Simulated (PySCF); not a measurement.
# CrH6S6 (-2): ligand-field states, part 2 of 2

PySCF 2.14.0. Atoms count from 0. The steps go on from the part before.

### 6 Ligand-field states: state-averaged CASSCF (bond length × 1.02) in water

Job settings and geometry (Å):

```
{"job": {"kind": "lf", "basis": {"metal": "x2c-TZVPall", "ligand": "x2c-SVPall"}, "nevpt": true, "solvent": "water", "reuse": true}, "charge": -2, "metal": "Cr", "open_shell": "d2"}
Cr     0.000000     0.000000     0.000000
S      0.000000     0.000000     2.335800
H      1.320000     0.000000     2.585800
S      0.000000     0.000000    -2.335800
H     -1.320000     0.000000    -2.585800
S      2.335800     0.000000     0.000000
H      2.585800     1.320000     0.000000
S     -2.335800     0.000000     0.000000
H     -2.585800    -1.320000     0.000000
S      0.000000     2.335800     0.000000
H      0.000000     2.585800     1.320000
S     -0.000000    -2.335800     0.000000
H     -0.000000    -2.585800    -1.320000
```

Method: state-averaged CASSCF of the metal d shell, SC-NEVPT2 on the averaged canonical orbitals, state-interaction spin-orbit coupling.

Standard output:

```text
basis functions 186, electrons 128, active (2e, 5o)
start from the orbitals of the previous structure
stage 1: DIIS on the effective Fock matrix, level shift 0.30
cycle   1  E = -3442.3474052438  dE = -3.442e+03  max|g| = 3.330e+00
cycle   2  E = -3444.0012728313  dE = -1.654e+00  max|g| = 2.957e-01
cycle   3  E = -3444.0783519427  dE = -7.708e-02  max|g| = 8.522e-02
cycle   4  E = -3444.0372026338  dE =  4.115e-02  max|g| = 2.207e-01
cycle   5  E = -3443.8347346852  dE =  2.025e-01  max|g| = 4.034e-01
cycle   6  E = -3442.8218264679  dE =  1.013e+00  max|g| = 1.517e+00
cycle   7  E = -3441.0429067185  dE =  1.779e+00  max|g| = 2.187e+00
cycle   8  E = -3439.4314208632  dE =  1.611e+00  max|g| = 2.491e+00
cycle   9  E = -3438.8781049292  dE =  5.533e-01  max|g| = 2.765e+00
cycle  10  E = -3438.5827089265  dE =  2.954e-01  max|g| = 2.919e+00
cycle  11  E = -3438.4465486090  dE =  1.362e-01  max|g| = 3.025e+00
cycle  12  E = -3438.3323501370  dE =  1.142e-01  max|g| = 3.137e+00
cycle  13  E = -3438.3030711617  dE =  2.928e-02  max|g| = 2.642e+00
cycle  14  E = -3438.1524935327  dE =  1.506e-01  max|g| = 2.662e+00
cycle  15  E = -3437.6892907232  dE =  4.632e-01  max|g| = 2.641e+00
stage 2: quasi-Newton rotations from the point of smallest gradient
cycle  17  E = -3444.0894998474  dE = -1.115e-02  max|g| = 7.122e-02
cycle  18  E = -3444.0923510730  dE = -2.851e-03  max|g| = 5.876e-02
cycle  19  E = -3444.0946353404  dE = -2.284e-03  max|g| = 4.160e-03
cycle  20  E = -3444.0946963333  dE = -6.099e-05  max|g| = 2.378e-03
cycle  21  E = -3444.0947344007  dE = -3.807e-05  max|g| = 6.263e-04
cycle  22  E = -3444.0947360640  dE = -1.663e-06  max|g| = 2.620e-04
cycle  23  E = -3444.0947363464  dE = -2.824e-07  max|g| = 6.104e-05
cycle  24  E = -3444.0947363586  dE = -1.220e-08  max|g| = 4.153e-05
cycle  25  E = -3444.0947363656  dE = -7.037e-09  max|g| = 1.423e-05
cycle  26  E = -3444.0947363667  dE = -1.051e-09  max|g| = 5.501e-06
converged average energy = -3444.0947363667

 mult deg   label        CASSCF/cm-1   NEVPT2/cm-1
   3   2   3Eg                 0.0           0.0
   3   1   3Ag                -1.0          63.5
   1   2   1Eg             13575.8       11494.8
   1   2   1Eg             14098.8       11518.1
   1   1   1Ag             13734.0       11579.1
   1   1   1Ag             30955.7       25808.8
   3   1   3Ag             19267.4       28531.7
   3   2   3Eg             19381.8       28632.4
   3   1   3Ag             29490.3       34667.4
   3   2   3Eg             29772.8       34871.6
   1   1   1Ag             31329.8       37817.7
   1   2   1Eg             31369.7       37883.8
   1   1   1Ag             34339.5       40383.3
   1   2   1Eg             34461.7       40542.8
   3   1   3Ag             44637.3       54483.1
   1   2   1Eg             55494.1       60607.0
   1   1   1Ag             69182.2       65982.8

spin-orbit levels / cm-1
      0.00  x2  3Eg 1.00
     33.44  x2  3Eg 0.60 3Ag 0.40
     49.75  x1  3Ag 0.61 3Eg 0.39
    323.70  x1  3Eg 1.00
    352.56  x2  3Ag 0.60 3Eg 0.40
    496.13  x1  3Eg 0.61 3Ag 0.39
  11657.74  x2  1Eg 1.00
  11685.41  x2  1Eg 1.00
  11742.12  x1  1Ag 1.00
  25972.10  x1  1Ag 1.00
  28628.11  x1  3Ag 0.60 3Eg 0.40
  28670.44  x2  3Ag 0.82 3Eg 0.18
  28733.93  x1  3Eg 1.00
  28801.22  x1  3Eg 0.60 3Ag 0.40
  28826.29  x2  3Eg 0.82 3Ag 0.18
  28863.74  x2  3Eg 1.00
  34745.36  x1  3Ag 0.70 3Eg 0.30
  34798.44  x2  3Ag 0.87 3Eg 0.13
  34944.66  x1  3Eg 1.00
  35026.74  x1  3Eg 0.70 3Ag 0.30
  35073.88  x2  3Eg 0.87 3Ag 0.13
  35129.18  x2  3Eg 1.00
  37991.88  x1  1Ag 1.00
  38057.64  x2  1Eg 1.00
  40552.92  x1  1Ag 1.00
  40712.33  x2  1Eg 1.00
  54655.58  x1  3Ag 1.00
  54655.68  x2  3Ag 1.00
  60777.67  x2  1Eg 1.00
  66155.67  x1  1Ag 1.00
```

It took 23 s on 1 thread of Arm Neoverse V1, shared host; peak memory 0.52 GiB.

Warnings kept with the result: strongly covalent, metal-shell active space is small for this complex.

In short:

```tsv
quantity	value
spin-orbit constant ζ	221 cm⁻¹
```

Powder susceptibility:

```tsv
T (K)	χT (cm³ K/mol)	μ(eff)
2	0.097	0.88
20	0.188	1.23
100	0.410	1.81
300	0.806	2.54
```

### 7 Ligand-field states: state-averaged CASSCF (bond length × 1.05) in water

Job settings and geometry (Å):

```
{"job": {"kind": "lf", "basis": {"metal": "x2c-TZVPall", "ligand": "x2c-SVPall"}, "nevpt": true, "solvent": "water", "reuse": true}, "charge": -2, "metal": "Cr", "open_shell": "d2"}
Cr     0.000000     0.000000     0.000000
S      0.000000     0.000000     2.404500
H      1.320000     0.000000     2.654500
S      0.000000     0.000000    -2.404500
H     -1.320000     0.000000    -2.654500
S      2.404500     0.000000     0.000000
H      2.654500     1.320000     0.000000
S     -2.404500     0.000000     0.000000
H     -2.654500    -1.320000     0.000000
S      0.000000     2.404500     0.000000
H      0.000000     2.654500     1.320000
S     -0.000000    -2.404500     0.000000
H     -0.000000    -2.654500    -1.320000
```

With the program's defaults for keys left out, this is: state-averaged CASSCF of the metal d shell, SC-NEVPT2 on the averaged canonical orbitals, state-interaction spin-orbit coupling.

Standard output:

```text
basis functions 186, electrons 128, active (2e, 5o)
start from the orbitals of the previous structure
stage 1: DIIS on the effective Fock matrix, level shift 0.30
cycle   1  E = -3443.3836816217  dE = -3.443e+03  max|g| = 1.632e+00
cycle   2  E = -3444.0686047710  dE = -6.849e-01  max|g| = 1.895e-01
cycle   3  E = -3443.5732753529  dE =  4.953e-01  max|g| = 1.023e+00
cycle   4  E = -3442.8299749618  dE =  7.433e-01  max|g| = 1.541e+00
cycle   5  E = -3441.2477459346  dE =  1.582e+00  max|g| = 2.204e+00
cycle   6  E = -3440.1372019330  dE =  1.111e+00  max|g| = 2.051e+00
cycle   7  E = -3439.0051089774  dE =  1.132e+00  max|g| = 2.553e+00
cycle   8  E = -3439.9680673289  dE = -9.630e-01  max|g| = 1.842e+00
cycle   9  E = -3440.5283283975  dE = -5.603e-01  max|g| = 2.110e+00
cycle  10  E = -3440.7525592507  dE = -2.242e-01  max|g| = 2.204e+00
cycle  11  E = -3440.8737417923  dE = -1.212e-01  max|g| = 2.227e+00
cycle  12  E = -3441.3133008020  dE = -4.396e-01  max|g| = 2.140e+00
cycle  13  E = -3442.2575901406  dE = -9.443e-01  max|g| = 1.778e+00
cycle  14  E = -3442.8644694135  dE = -6.069e-01  max|g| = 1.377e+00
cycle  15  E = -3444.0357696896  dE = -1.171e+00  max|g| = 1.658e-01
stage 2: quasi-Newton rotations from the point of smallest gradient
cycle  17  E = -3444.0666915477  dE = -3.092e-02  max|g| = 1.874e-01
cycle  18  E = -3444.0822678893  dE = -1.558e-02  max|g| = 1.946e-01
cycle  19  E = -3444.1050385696  dE = -2.277e-02  max|g| = 8.030e-02
cycle  20  E = -3444.1108048124  dE = -5.766e-03  max|g| = 1.632e-02
cycle  21  E = -3444.1120541331  dE = -1.249e-03  max|g| = 1.177e-02
cycle  22  E = -3444.1123323117  dE = -2.782e-04  max|g| = 3.819e-03
cycle  23  E = -3444.1123545637  dE = -2.225e-05  max|g| = 5.595e-04
cycle  24  E = -3444.1123560593  dE = -1.496e-06  max|g| = 2.399e-04
cycle  25  E = -3444.1123563766  dE = -3.173e-07  max|g| = 9.626e-05
cycle  26  E = -3444.1123564220  dE = -4.542e-08  max|g| = 4.197e-05
cycle  27  E = -3444.1123564378  dE = -1.583e-08  max|g| = 1.885e-05
cycle  28  E = -3444.1123564393  dE = -1.457e-09  max|g| = 7.064e-06
converged average energy = -3444.1123564393

 mult deg   label        CASSCF/cm-1   NEVPT2/cm-1
   3   2   3Eg                 0.0           0.0
   3   1   3Ag                10.1          65.5
   1   2   1Eg             14442.9       11738.9
   1   2   1Eg             13884.7       11807.1
   1   1   1Ag             14027.0       11904.2
   1   1   1Ag             31257.3       26694.2
   3   1   3Ag             17100.3       26956.7
   3   2   3Eg             17220.7       27065.4
   3   1   3Ag             27466.3       33035.2
   3   2   3Eg             27773.3       33260.1
   1   1   1Ag             29392.3       36254.7
   1   2   1Eg             29417.1       36311.3
   1   1   1Ag             32295.1       38507.3
   1   2   1Eg             32399.4       38989.0
   3   1   3Ag             40935.2       50710.9
   1   2   1Eg             51777.6       56272.0
   1   1   1Ag             65893.6       61027.8

spin-orbit levels / cm-1
      0.00  x2  3Eg 1.00
     34.35  x2  3Eg 0.60 3Ag 0.40
     51.38  x1  3Ag 0.61 3Eg 0.39
    332.25  x1  3Eg 1.00
    362.13  x2  3Ag 0.60 3Eg 0.40
    509.83  x1  3Eg 0.61 3Ag 0.39
  11910.68  x2  1Eg 1.00
  11973.60  x2  1Eg 1.00
  12070.75  x1  1Ag 1.00
  26857.59  x1  1Ag 0.99
  27060.63  x1  3Ag 0.60 3Eg 0.39
  27101.25  x2  3Ag 0.84 3Eg 0.16
  27170.99  x1  3Eg 1.00
  27237.56  x1  3Eg 0.61 3Ag 0.38
  27263.25  x2  3Eg 0.84 3Ag 0.16
  27302.41  x2  3Eg 1.00
  33119.02  x1  3Ag 0.72 3Eg 0.28
  33171.20  x2  3Ag 0.88 3Eg 0.12
  33334.44  x1  3Eg 1.00
  33415.88  x1  3Eg 0.72 3Ag 0.28
  33466.65  x2  3Eg 0.88 3Ag 0.12
  33525.72  x2  3Eg 1.00
  36432.57  x1  1Ag 1.00
  36488.92  x2  1Eg 1.00
  38681.83  x1  1Ag 1.00
  39163.13  x2  1Eg 1.00
  50888.66  x1  3Ag 1.00
  50888.80  x2  3Ag 1.00
  56447.69  x2  1Eg 1.00
  61206.39  x1  1Ag 1.00
```

It took 25 s on 1 thread of Arm Neoverse V1, shared host; peak memory 0.61 GiB.

Warnings kept with the result: strongly covalent, metal-shell active space is small for this complex.

In short:

```tsv
quantity	value
spin-orbit constant ζ	223 cm⁻¹
```

Powder susceptibility:

```tsv
T (K)	χT (cm³ K/mol)	μ(eff)
2	0.091	0.85
20	0.180	1.20
100	0.400	1.79
300	0.799	2.53
```

### 8 Ligand-field states: state-averaged CASSCF (bond length × 1.09) in water

Job settings and geometry (Å):

```
{"job": {"kind": "lf", "basis": {"metal": "x2c-TZVPall", "ligand": "x2c-SVPall"}, "nevpt": true, "solvent": "water", "reuse": true}, "charge": -2, "metal": "Cr", "open_shell": "d2"}
Cr     0.000000     0.000000     0.000000
S      0.000000     0.000000     2.496100
H      1.320000     0.000000     2.746100
S      0.000000     0.000000    -2.496100
H     -1.320000     0.000000    -2.746100
S      2.496100     0.000000     0.000000
H      2.746100     1.320000     0.000000
S     -2.496100     0.000000     0.000000
H     -2.746100    -1.320000     0.000000
S      0.000000     2.496100     0.000000
H      0.000000     2.746100     1.320000
S     -0.000000    -2.496100     0.000000
H     -0.000000    -2.746100    -1.320000
```

With the program's defaults for keys left out, this is: state-averaged CASSCF of the metal d shell, SC-NEVPT2 on the averaged canonical orbitals, state-interaction spin-orbit coupling.

Standard output:

```text
basis functions 186, electrons 128, active (2e, 5o)
start from the orbitals of the previous structure
stage 1: DIIS on the effective Fock matrix, level shift 0.30
cycle   1  E = -3443.1985325314  dE = -3.443e+03  max|g| = 1.937e+00
cycle   2  E = -3444.0526885927  dE = -8.542e-01  max|g| = 2.162e-01
cycle   3  E = -3442.5629638954  dE =  1.490e+00  max|g| = 1.794e+00
cycle   4  E = -3442.5526634510  dE =  1.030e-02  max|g| = 1.643e+00
cycle   5  E = -3439.8712765658  dE =  2.681e+00  max|g| = 2.256e+00
cycle   6  E = -3437.4807441400  dE =  2.391e+00  max|g| = 3.782e+00
cycle   7  E = -3435.9441532899  dE =  1.537e+00  max|g| = 4.277e+00
cycle   8  E = -3434.7688241621  dE =  1.175e+00  max|g| = 4.339e+00
cycle   9  E = -3433.7867951294  dE =  9.820e-01  max|g| = 4.202e+00
cycle  10  E = -3433.2260668635  dE =  5.607e-01  max|g| = 3.856e+00
cycle  11  E = -3432.8307719468  dE =  3.953e-01  max|g| = 3.440e+00
cycle  12  E = -3433.0251398631  dE = -1.944e-01  max|g| = 3.168e+00
cycle  13  E = -3434.1562758367  dE = -1.131e+00  max|g| = 2.794e+00
cycle  14  E = -3434.8494131291  dE = -6.931e-01  max|g| = 2.615e+00
cycle  15  E = -3441.3912661340  dE = -6.542e+00  max|g| = 1.237e+00
stage 2: quasi-Newton rotations from the point of smallest gradient
cycle  17  E = -3444.1088819000  dE = -5.619e-02  max|g| = 7.724e-02
cycle  19  E = -3444.1140215232  dE = -5.140e-03  max|g| = 1.825e-02
cycle  20  E = -3444.1149679286  dE = -9.464e-04  max|g| = 2.680e-03
cycle  21  E = -3444.1150255113  dE = -5.758e-05  max|g| = 1.476e-03
cycle  22  E = -3444.1150353336  dE = -9.822e-06  max|g| = 4.213e-04
cycle  23  E = -3444.1150369856  dE = -1.652e-06  max|g| = 2.702e-04
cycle  24  E = -3444.1150373249  dE = -3.393e-07  max|g| = 1.002e-04
cycle  25  E = -3444.1150373600  dE = -3.508e-08  max|g| = 2.815e-05
cycle  26  E = -3444.1150373652  dE = -5.160e-09  max|g| = 1.719e-05
cycle  27  E = -3444.1150373662  dE = -1.030e-09  max|g| = 9.733e-06
converged average energy = -3444.1150373662

 mult deg   label        CASSCF/cm-1   NEVPT2/cm-1
   3   2   3Eg                 0.0           0.0
   3   1   3Ag                22.3          71.4
   1   2   1Eg             14820.2       11919.2
   1   2   1Eg             14175.7       12176.9
   1   1   1Ag             14294.4       12295.4
   3   1   3Ag             14608.9       25414.9
   3   2   3Eg             14736.7       25535.6
   1   1   1Ag             31526.7       26871.0
   3   1   3Ag             25075.1       31289.6
   3   2   3Eg             25409.3       31554.0
   1   1   1Ag             27102.9       34488.1
   1   2   1Eg             27104.3       34559.0
   1   1   1Ag             29741.0       37057.4
   1   2   1Eg             29900.2       37296.9
   3   1   3Ag             36921.2       46386.1
   1   2   1Eg             47646.7       50880.5
   1   1   1Ag             62229.0       54438.3

spin-orbit levels / cm-1
      0.00  x2  3Eg 1.00
     36.79  x2  3Eg 0.61 3Ag 0.39
     55.45  x1  3Ag 0.60 3Eg 0.40
    341.16  x1  3Eg 1.00
    374.31  x2  3Ag 0.61 3Eg 0.39
    525.42  x1  3Eg 0.60 3Ag 0.40
  12095.59  x2  1Eg 1.00
  12346.79  x2  1Eg 1.00
  12465.29  x1  1Ag 1.00
  25525.56  x1  3Ag 0.65 3Eg 0.35
  25566.06  x2  3Ag 0.85 3Eg 0.15
  25645.52  x1  3Eg 1.00
  25706.75  x1  3Eg 0.65 3Ag 0.35
  25736.94  x2  3Eg 0.85 3Ag 0.15
  25778.40  x2  3Eg 1.00
  27039.97  x1  1Ag 1.00
  31383.12  x1  3Ag 0.75 3Eg 0.24
  31432.51  x2  3Ag 0.90 3Eg 0.10
  31629.57  x1  3Eg 1.00
  31706.96  x1  3Eg 0.75 3Ag 0.24
  31763.23  x2  3Eg 0.90 3Ag 0.10
  31828.19  x2  3Eg 1.00
  34669.57  x1  1Ag 1.00
  34740.17  x2  1Eg 1.00
  37236.43  x1  1Ag 1.00
  37475.76  x2  1Eg 1.00
  46569.81  x1  3Ag 1.00
  46570.04  x2  3Ag 1.00
  51061.78  x2  1Eg 1.00
  54623.84  x1  1Ag 1.00
```

Run time: 24 s. Hardware: 1 thread of Arm Neoverse V1, shared host; peak memory 0.59 GiB.

Warnings kept with the result: strongly covalent, metal-shell active space is small for this complex.

Key values:

```tsv
quantity	value
spin-orbit constant ζ	225 cm⁻¹
```

Powder susceptibility:

```tsv
T (K)	χT (cm³ K/mol)	μ(eff)
2	0.085	0.82
20	0.171	1.17
100	0.389	1.76
300	0.792	2.52
```

### 9 The runs side by side

From the NEVPT2 states (cm⁻¹; the spread is that of the fitted one-electron ligand-field levels):

```tsv
step	setting	ground state	next state	orbital spread	Racah B	ζ	μ(eff), 300 K
2	as given	3Eg	3Ag at 62	29125	706	219	2.55
3	bond length × 0.92	3Eg	3Ag at 88	36449	633	203	2.60
4	bond length × 0.95	3Eg	3Ag at 69	33448	667	211	2.58
5	bond length × 0.98	3Eg	3Ag at 60	30739	692	216	2.56
6	bond length × 1.02	3Eg	3Ag at 64	27666	718	221	2.54
7	bond length × 1.05	3Eg	3Ag at 66	25725	731	223	2.53
8	bond length × 1.09	3Eg	3Ag at 71	23526	747	225	2.52
```

### 10 Outcome

What follows sums up all 2 parts.

| quantity | value |
| --- | --- |
| spin-orbit constant ζ (step 2, state-averaged CASSCF in water) | 219 cm⁻¹ |
| ground multiplicity, μ(eff) at 300 K (step 2, 6 donors at 2.29 Å) | 3, 2.55 μB |
| ground multiplicity, μ(eff) at 300 K (step 3, 6 donors at 2.11 Å) | 3, 2.60 μB |
| ground multiplicity, μ(eff) at 300 K (step 4, 6 donors at 2.18 Å) | 3, 2.58 μB |
| ground multiplicity, μ(eff) at 300 K (step 5, 6 donors at 2.24 Å) | 3, 2.56 μB |
| ground multiplicity, μ(eff) at 300 K (step 6, 6 donors at 2.34 Å) | 3, 2.54 μB |
| ground multiplicity, μ(eff) at 300 K (step 7, 6 donors at 2.40 Å) | 3, 2.53 μB |
| ground multiplicity, μ(eff) at 300 K (step 8, 6 donors at 2.50 Å) | 3, 2.52 μB |

In step 2, χT goes from 0.10 at 2 K to 0.81 cm³ K/mol at 300 K, as higher levels fill or mix in. The spread of the ligand-field levels runs from 23526 cm⁻¹ (bond length × 1.09) to 36449 cm⁻¹ (bond length × 0.92); μ(eff) at 300 K: 2.52 to 2.60 μB. The bonding is strongly covalent, and an active space of the metal's shell alone is small for it, so these values are rough.
